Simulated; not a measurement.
# C4H4PdS4 ([Pd(edt)2]2-): the cost of one run

The runs use an electronic-structure code, Gaussian basis; the settings change from run to run.

4 further runs of the same task are left out: 2 for a known fault of the program, 2 set aside as unsound or not needed.

### Step 1. The geometry

The geometry comes from an earlier relaxation with PBE-D4/def2-SVPD; it is a stationary point, not always the lowest conformer. Pd takes a core potential in def2 sets; no spin-orbit term is included.

13 atoms, charge -2, spin multiplicity 1.

Atoms are counted from 1 here; the program's logs count them from 0.

Bond lengths: Pd1–S2 2.365 Å, Pd1–S5 2.365 Å, Pd1–S8 2.365 Å, Pd1–S11 2.365 Å, S2–C3 1.766 Å, C3–C4 1.361 Å, C3–H6 1.106 Å, C4–S5 1.766 Å, C4–H7 1.106 Å, S8–C9 1.766 Å, C9–C10 1.361 Å, C9–H12 1.106 Å, C10–S11 1.766 Å, C10–H13 1.106 Å. Angles: S2–Pd1–S5 89.0°, S2–Pd1–S8 180.0°, S2–Pd1–S11 91.0°, S5–Pd1–S8 91.0°, S5–Pd1–S11 180.0°, S8–Pd1–S11 89.0°, Pd1–S2–C3 101.9°, S2–C3–C4 123.6°, S2–C3–H6 116.1°, C4–C3–H6 120.3°, C3–C4–S5 123.6°, C3–C4–H7 120.3°, S5–C4–H7 116.1°, Pd1–S5–C4 101.9°, Pd1–S8–C9 101.9°, S8–C9–C10 123.6°, S8–C9–H12 116.1°, C10–C9–H12 120.3° and more.

Coordinates:

| atom | x (Å) | y (Å) | z (Å) |
| --- | --- | --- | --- |
| Pd1 | -0.00001 | 0.00001 | 0.00028 |
| S2 | 2.36506 | 0.02380 | 0.00562 |
| C3 | 2.71266 | 1.75497 | -0.00329 |
| C4 | 1.74931 | 2.71630 | -0.01053 |
| S5 | 0.01885 | 2.36509 | -0.01234 |
| H6 | 3.78240 | 2.03698 | -0.00266 |
| H7 | 2.02910 | 3.78661 | -0.01587 |
| S8 | -2.36507 | -0.02379 | -0.00512 |
| C9 | -2.71266 | -1.75497 | 0.00301 |
| C10 | -1.74931 | -2.71630 | 0.01038 |
| S11 | -0.01885 | -2.36508 | 0.01272 |
| H12 | -3.78240 | -2.03701 | 0.00214 |
| H13 | -2.02911 | -3.78661 | 0.01568 |

### Step 2. B3LYP5/def2-mTZVP

Contents of in.yaml:

```yaml
crystal:
  periodic: [false, false, false]
  atoms:
    - {symbol: Pd, position_ang: [-0.000007, 0.000006, 0.000283]}
    - {symbol: S, position_ang: [2.365060, 0.023795, 0.005625]}
    - {symbol: C, position_ang: [2.712660, 1.754966, -0.003294]}
    - {symbol: C, position_ang: [1.749310, 2.716301, -0.010535]}
    - {symbol: S, position_ang: [0.018850, 2.365093, -0.012340]}
    - {symbol: H, position_ang: [3.782400, 2.036982, -0.002659]}
    - {symbol: H, position_ang: [2.029104, 3.786609, -0.015870]}
    - {symbol: S, position_ang: [-2.365073, -0.023791, -0.005120]}
    - {symbol: C, position_ang: [-2.712661, -1.754971, 0.003006]}
    - {symbol: C, position_ang: [-1.749309, -2.716302, 0.010379]}
    - {symbol: S, position_ang: [-0.018852, -2.365080, 0.012721]}
    - {symbol: H, position_ang: [-3.782396, -2.037005, 0.002135]}
    - {symbol: H, position_ang: [-2.029106, -3.786612, 0.015679]}
basis:
  gaussian: {orbitals: def2-mTZVP}
total_charge: -2
hamiltonian: {xc: {name: B3LYP5}}
scf: {omitted_lower_state_checks: [starts]}
output: {forces: true}
```

The run is started by

```
$ dft run in.yaml --threads 4 --pin off --events-out ev --progress --plain --max-ram 8704MiB
```

Q: Estimate wall time and peak memory on 4 threads of AMD EPYC 9R45, shared host.

About 3.7 s, with a peak of 0.81 GiB.
